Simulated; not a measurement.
**Cu started in the widest void in zincblende ZnS, 65 atoms, charge +1**

Wanted: path and barrier of the jump (PBEsol and HSE06).

Method: density functional theory, PAW datasets, plane waves.

## Step 1: The system as built

65 atoms (32 Zn, 32 S, 1 Cu); a = 10.713 Å, b = 10.713 Å, c = 10.713 Å, α = 90.00°, β = 90.00°, γ = 90.00°. All atoms were shaken off their sites by about 0.02 Å along each axis. Defect site 1: (0.500, 0.500, 0.750).

The runs, in order: (2) PBEsol relaxation at the single k point (¼, ¼, ¼), on 1 × NVIDIA GB200 with 8 threads of Arm Neoverse-V2; (3) HSE06 single point at the single k point (¼, ¼, ¼), on 1 × NVIDIA GB200 with 8 threads of Arm Neoverse-V2; (4) PBEsol band at the single k point (¼, ¼, ¼), on 1 × NVIDIA GB200 with 8 threads of Arm Neoverse-V2; (5) HSE06 single point at the single k point (¼, ¼, ¼), on 1 × NVIDIA GB200 with 8 threads of Arm Neoverse-V2.

## Step 2: PBEsol relaxation in the fixed cell

File in.yaml:

```yaml
crystal:
  lattice:
    - [10.712536, 0.000000, 0.000000]
    - [0.000000, 10.712536, 0.000000]
    - [0.000000, 0.000000, 10.712536]
  atoms:
    - { symbol: Zn, position: [0.002539, 0.998774, 0.996420] }
    - { symbol: Zn, position: [0.996943, 0.001927, 0.498511] }
    - { symbol: Zn, position: [0.998896, 0.497726, 0.000723] }
    - { symbol: Zn, position: [0.998500, 0.501932, 0.500882] }
    - { symbol: Zn, position: [0.498883, 0.996473, 0.002215] }
    - { symbol: Zn, position: [0.503724, 0.001319, 0.500066] }
    - { symbol: Zn, position: [0.498646, 0.500689, 0.997843] }
    - { symbol: Zn, position: [0.501309, 0.498905, 0.494606] }
    - { symbol: Zn, position: [0.250717, 0.252565, 0.002076] }
    - { symbol: Zn, position: [0.248363, 0.250470, 0.500600] }
    - { symbol: Zn, position: [0.248915, 0.753244, 0.000123] }
    - { symbol: Zn, position: [0.248687, 0.750566, 0.502232] }
    - { symbol: Zn, position: [0.751267, 0.247241, 0.001271] }
    - { symbol: Zn, position: [0.753850, 0.251075, 0.500797] }
    - { symbol: Zn, position: [0.750437, 0.752516, 0.001770] }
    - { symbol: Zn, position: [0.749980, 0.751685, 0.499740] }
    - { symbol: Zn, position: [0.250991, 0.998320, 0.253110] }
    - { symbol: Zn, position: [0.248577, 0.999938, 0.754120] }
    - { symbol: Zn, position: [0.246917, 0.499026, 0.249371] }
    - { symbol: Zn, position: [0.253646, 0.499313, 0.748517] }
    - { symbol: Zn, position: [0.751776, 0.002028, 0.251441] }
    - { symbol: Zn, position: [0.746174, 0.996640, 0.751177] }
    - { symbol: Zn, position: [0.747852, 0.500703, 0.248813] }
    - { symbol: Zn, position: [0.745741, 0.497611, 0.751414] }
    - { symbol: Zn, position: [0.997108, 0.247348, 0.249139] }
    - { symbol: Zn, position: [0.002119, 0.251746, 0.749777] }
    - { symbol: Zn, position: [0.001928, 0.749594, 0.250915] }
    - { symbol: Zn, position: [0.003166, 0.746594, 0.750247] }
    - { symbol: Zn, position: [0.498206, 0.250439, 0.248074] }
    - { symbol: Zn, position: [0.499522, 0.249519, 0.751703] }
    - { symbol: Zn, position: [0.502245, 0.749311, 0.249900] }
    - { symbol: Zn, position: [0.503755, 0.751070, 0.749092] }
    - { symbol: S, position: [0.125721, 0.126829, 0.126623] }
    - { symbol: S, position: [0.122966, 0.124264, 0.626150] }
    - { symbol: S, position: [0.126368, 0.624277, 0.124537] }
    - { symbol: S, position: [0.123662, 0.624159, 0.627101] }
    - { symbol: S, position: [0.625235, 0.122472, 0.120289] }
    - { symbol: S, position: [0.623851, 0.126038, 0.627786] }
    - { symbol: S, position: [0.624119, 0.625397, 0.125292] }
    - { symbol: S, position: [0.624049, 0.623849, 0.625174] }
    - { symbol: S, position: [0.375939, 0.373520, 0.124370] }
    - { symbol: S, position: [0.375084, 0.374828, 0.626302] }
    - { symbol: S, position: [0.370037, 0.872564, 0.124265] }
    - { symbol: S, position: [0.373386, 0.872521, 0.625849] }
    - { symbol: S, position: [0.878143, 0.374124, 0.129760] }
    - { symbol: S, position: [0.871038, 0.373433, 0.626894] }
    - { symbol: S, position: [0.874525, 0.875523, 0.125321] }
    - { symbol: S, position: [0.875686, 0.872635, 0.627186] }
    - { symbol: S, position: [0.378227, 0.123561, 0.376536] }
    - { symbol: S, position: [0.373311, 0.126009, 0.876033] }
    - { symbol: S, position: [0.372922, 0.625686, 0.371458] }
    - { symbol: S, position: [0.375958, 0.628648, 0.874525] }
    - { symbol: S, position: [0.877506, 0.123738, 0.376454] }
    - { symbol: S, position: [0.875355, 0.126885, 0.875423] }
    - { symbol: S, position: [0.874613, 0.627703, 0.376489] }
    - { symbol: S, position: [0.870701, 0.627337, 0.877488] }
    - { symbol: S, position: [0.124989, 0.373154, 0.376649] }
    - { symbol: S, position: [0.123607, 0.379371, 0.872150] }
    - { symbol: S, position: [0.125575, 0.875183, 0.375967] }
    - { symbol: S, position: [0.125718, 0.876193, 0.877292] }
    - { symbol: S, position: [0.623326, 0.370971, 0.377379] }
    - { symbol: S, position: [0.623467, 0.376968, 0.875422] }
    - { symbol: S, position: [0.626866, 0.874412, 0.373459] }
    - { symbol: S, position: [0.626302, 0.873025, 0.877913] }
    - { symbol: Cu, position: [0.499061, 0.495317, 0.749981] }
  symmetry: { detect: false }
kpoints:
  mp_grid: { grid: [1, 1, 1], shift: [0.25, 0.25, 0.25] }
hamiltonian:
  xc: pbesol
total_charge: 1
scf:
  occupations: { method: fermi_dirac, width: 0.01 }
relax:
  f_tol: 0.03
  max_steps: 80
  escape_saddle: false
  adjacent_minimum: "off"
output:
  forces: true
  eigenvalues: true
  populations: true
  charged_corrections: { epsilon: 8.3 }
```

Launch:

```console
$ dft run in.yaml --threads 8 --pin off --max-ram 118750MiB --runs-dir r --events-out ev --progress --plain --backend cuda --devices 0, --max-vram 170GiB
```

Only the run's report was kept, not its log:

| item | value |
| --- | --- |
| plane waves | 23871 |
| k points | 1 |
| bands | 362 |
| electrons | 594 |
| SCF iterations of the last step | 7 |
| free energy (eV) | -139952.8758 |
| E at zero smearing (eV) | -139952.8758 |
| Fermi energy (eV) | 7.597 |
| largest force (eV/Å) | 0.013 on atom 11 |
| monopole term (eV) | 0.230 |

Run time: 5.2 s. Hardware: 1 × NVIDIA GB200 with 8 threads of Arm Neoverse-V2, shared host; peak host memory 2 GiB.

The walk:

| accepted step | energy change (eV) | largest force component (eV/Å) | SCF cycles |
| --- | --- | --- | --- |
| 1 | 0.000 | 1.023 | 8 |
| 2 | -0.421 | 0.548 | 6 |
| 3 | -0.588 | 0.030 | 7 |
| 4 | -0.589 | 0.011 | 7 |

Largest shifts, less the median shift:

| atom | shift (Å) | dx | dy | dz |
| --- | --- | --- | --- | --- |
| Zn20 | 0.120 | -0.116 | 0.007 | 0.031 |
| Zn24 | 0.119 | 0.117 | 0.022 | -0.005 |
| Zn7 | 0.113 | 0.013 | -0.012 | 0.112 |
| Zn10 | 0.093 | -0.042 | -0.065 | -0.052 |
| Zn11 | 0.084 | -0.047 | 0.019 | 0.068 |
| S58 | 0.079 | 0.002 | -0.063 | 0.048 |
| Zn16 | 0.078 | 0.055 | 0.036 | -0.041 |
| Zn32 | 0.077 | -0.041 | 0.061 | 0.020 |

The shell about the placed atom Cu65 (Å):

| atom | before (Å) | after (Å) | own shift (Å) |
| --- | --- | --- | --- |
| S42 | 2.277 | 2.339 | 0.043 |
| S40 | 2.340 | 2.350 | 0.037 |
| S62 | 2.278 | 2.351 | 0.051 |
| S52 | 2.358 | 2.353 | 0.044 |
| Zn20 | 2.629 | 2.744 | 0.117 |
| Zn30 | 2.633 | 2.744 | 0.074 |
| Zn8 | 2.736 | 2.745 | 0.023 |
| Zn24 | 2.643 | 2.761 | 0.122 |

Top filled level 6.154 eV, lowest empty level 9.032 eV: 2.88 eV apart at the single k point (¼, ¼, ¼).

## Step 3: HSE06 single point

File in.yaml:

```yaml
crystal:
  lattice:
    - [10.712536, 0.000000, 0.000000]
    - [0.000000, 10.712536, 0.000000]
    - [0.000000, 0.000000, 10.712536]
  atoms:
    - { symbol: Zn, position: [0.999944, 0.999891, 0.000983] }
    - { symbol: Zn, position: [0.999801, 0.999863, 0.500114] }
    - { symbol: Zn, position: [0.999916, 0.499936, 0.000540] }
    - { symbol: Zn, position: [0.999899, 0.499900, 0.500466] }
    - { symbol: Zn, position: [0.499896, 0.999912, 0.000662] }
    - { symbol: Zn, position: [0.499926, 0.999973, 0.500429] }
    - { symbol: Zn, position: [0.500047, 0.499873, 0.007801] }
    - { symbol: Zn, position: [0.499943, 0.499865, 0.493228] }
    - { symbol: Zn, position: [0.249255, 0.249294, 0.001213] }
    - { symbol: Zn, position: [0.244648, 0.244711, 0.495297] }
    - { symbol: Zn, position: [0.244755, 0.755299, 0.005960] }
    - { symbol: Zn, position: [0.249296, 0.750566, 0.500051] }
    - { symbol: Zn, position: [0.755357, 0.244714, 0.005944] }
    - { symbol: Zn, position: [0.750571, 0.249279, 0.499987] }
    - { symbol: Zn, position: [0.750633, 0.750564, 0.001272] }
    - { symbol: Zn, position: [0.755335, 0.755358, 0.495431] }
    - { symbol: Zn, position: [0.249435, 0.999907, 0.250670] }
    - { symbol: Zn, position: [0.249800, 0.999838, 0.750486] }
    - { symbol: Zn, position: [0.249723, 0.499938, 0.250505] }
    - { symbol: Zn, position: [0.243052, 0.500194, 0.750900] }
    - { symbol: Zn, position: [0.750283, 0.999862, 0.250531] }
    - { symbol: Zn, position: [0.750077, 0.000044, 0.750717] }
    - { symbol: Zn, position: [0.750087, 0.500006, 0.250699] }
    - { symbol: Zn, position: [0.756875, 0.499932, 0.750482] }
    - { symbol: Zn, position: [0.999921, 0.249451, 0.250558] }
    - { symbol: Zn, position: [0.000036, 0.249795, 0.750448] }
    - { symbol: Zn, position: [0.999988, 0.750311, 0.250538] }
    - { symbol: Zn, position: [0.000055, 0.749914, 0.750647] }
    - { symbol: Zn, position: [0.499918, 0.249720, 0.250453] }
    - { symbol: Zn, position: [0.499987, 0.242719, 0.750701] }
    - { symbol: Zn, position: [0.499977, 0.750005, 0.250732] }
    - { symbol: Zn, position: [0.500092, 0.757045, 0.750514] }
    - { symbol: S, position: [0.124520, 0.124496, 0.125533] }
    - { symbol: S, position: [0.124224, 0.124111, 0.625824] }
    - { symbol: S, position: [0.124235, 0.624114, 0.125667] }
    - { symbol: S, position: [0.124006, 0.625496, 0.624489] }
    - { symbol: S, position: [0.624122, 0.124240, 0.125703] }
    - { symbol: S, position: [0.625605, 0.123926, 0.624479] }
    - { symbol: S, position: [0.625761, 0.625719, 0.126302] }
    - { symbol: S, position: [0.626177, 0.626212, 0.623874] }
    - { symbol: S, position: [0.373763, 0.373792, 0.126121] }
    - { symbol: S, position: [0.372887, 0.372855, 0.623571] }
    - { symbol: S, position: [0.375405, 0.875210, 0.125954] }
    - { symbol: S, position: [0.373856, 0.875453, 0.624422] }
    - { symbol: S, position: [0.875221, 0.375438, 0.125851] }
    - { symbol: S, position: [0.875440, 0.373789, 0.624462] }
    - { symbol: S, position: [0.874946, 0.874917, 0.125571] }
    - { symbol: S, position: [0.875223, 0.875185, 0.626168] }
    - { symbol: S, position: [0.375257, 0.124213, 0.374865] }
    - { symbol: S, position: [0.373717, 0.123875, 0.876228] }
    - { symbol: S, position: [0.373687, 0.625576, 0.374579] }
    - { symbol: S, position: [0.373622, 0.626349, 0.877015] }
    - { symbol: S, position: [0.874807, 0.124465, 0.375146] }
    - { symbol: S, position: [0.875241, 0.124356, 0.874776] }
    - { symbol: S, position: [0.875171, 0.624163, 0.374994] }
    - { symbol: S, position: [0.875464, 0.625663, 0.876294] }
    - { symbol: S, position: [0.124174, 0.375249, 0.374821] }
    - { symbol: S, position: [0.124001, 0.373798, 0.876185] }
    - { symbol: S, position: [0.124527, 0.874802, 0.375223] }
    - { symbol: S, position: [0.124285, 0.875087, 0.874780] }
    - { symbol: S, position: [0.625592, 0.373707, 0.374545] }
    - { symbol: S, position: [0.626212, 0.373377, 0.876980] }
    - { symbol: S, position: [0.624118, 0.875135, 0.374971] }
    - { symbol: S, position: [0.625751, 0.875565, 0.876349] }
    - { symbol: Cu, position: [0.499149, 0.498891, 0.749498] }
  symmetry: { detect: false }
kpoints:
  mp_grid: { grid: [1, 1, 1], shift: [0.25, 0.25, 0.25] }
hamiltonian:
  xc: hse06
total_charge: 1
scf:
  occupations: { method: fermi_dirac, width: 0.01 }
output:
  forces: true
  eigenvalues: true
  populations: true
  charged_corrections: { epsilon: 8.3 }
  eigenstates: { kpoints: [[0.25, 0.25, 0.25]], e_range: [-6.0, 6.0], localisation: true }
```

Launch:

```console
$ dft run in.yaml --threads 8 --pin off --max-ram 118750MiB --runs-dir r --events-out ev --progress --plain --backend cuda --devices 0, --max-vram 170GiB
```

Only the run's report was kept, not its log:

| item | value |
| --- | --- |
| plane waves | 23871 |
| k points | 1 |
| bands | 362 |
| electrons | 594 |
| SCF iterations | 20 |
| outer exchange loops | 2 |
| free energy (eV) | -141778.7247 |
| E at zero smearing (eV) | -141778.7247 |
| Fermi energy (eV) | 7.613 |
| largest force (eV/Å) | 0.092 on atom 20 |
| monopole term (eV) | 0.230 |

Wall time 24 s (1 × NVIDIA GB200 with 8 threads of Arm Neoverse-V2, shared host); peak host memory 4.1 GiB.

Spacing of the frontier levels at the single k point (¼, ¼, ¼): 4.26 eV (5.478 to 9.742 eV).

The states next to the gap (eigenstates.tsv), from the top filled level:

| level (eV) | spin | filling | atoms sharing it | main element | its share | largest atom |
| --- | --- | --- | --- | --- | --- | --- |
| -0.49 | both | 2.00 | 15.9 | S | 0.62 | Cu65 (0.18) |
| -0.45 | both | 2.00 | 41.9 | S | 0.77 | – |
| -0.37 | both | 2.00 | 35.0 | S | 0.71 | – |
| -0.37 | both | 2.00 | 34.9 | S | 0.71 | – |
| 0.00 | both | 2.00 | 45.2 | S | 0.75 | – |
| 0.00 | both | 2.00 | 45.2 | S | 0.75 | – |
| 4.26 | both | 0.00 | 42.4 | Zn | 0.49 | – |
| 4.64 | both | 0.00 | 44.2 | Zn | 0.51 | – |

The largest force by HSE06 is only 0.09 eV/Å (on Zn20), so the positions lie close to this level's own in this cell.

(Part 1 of 2 ends here.)
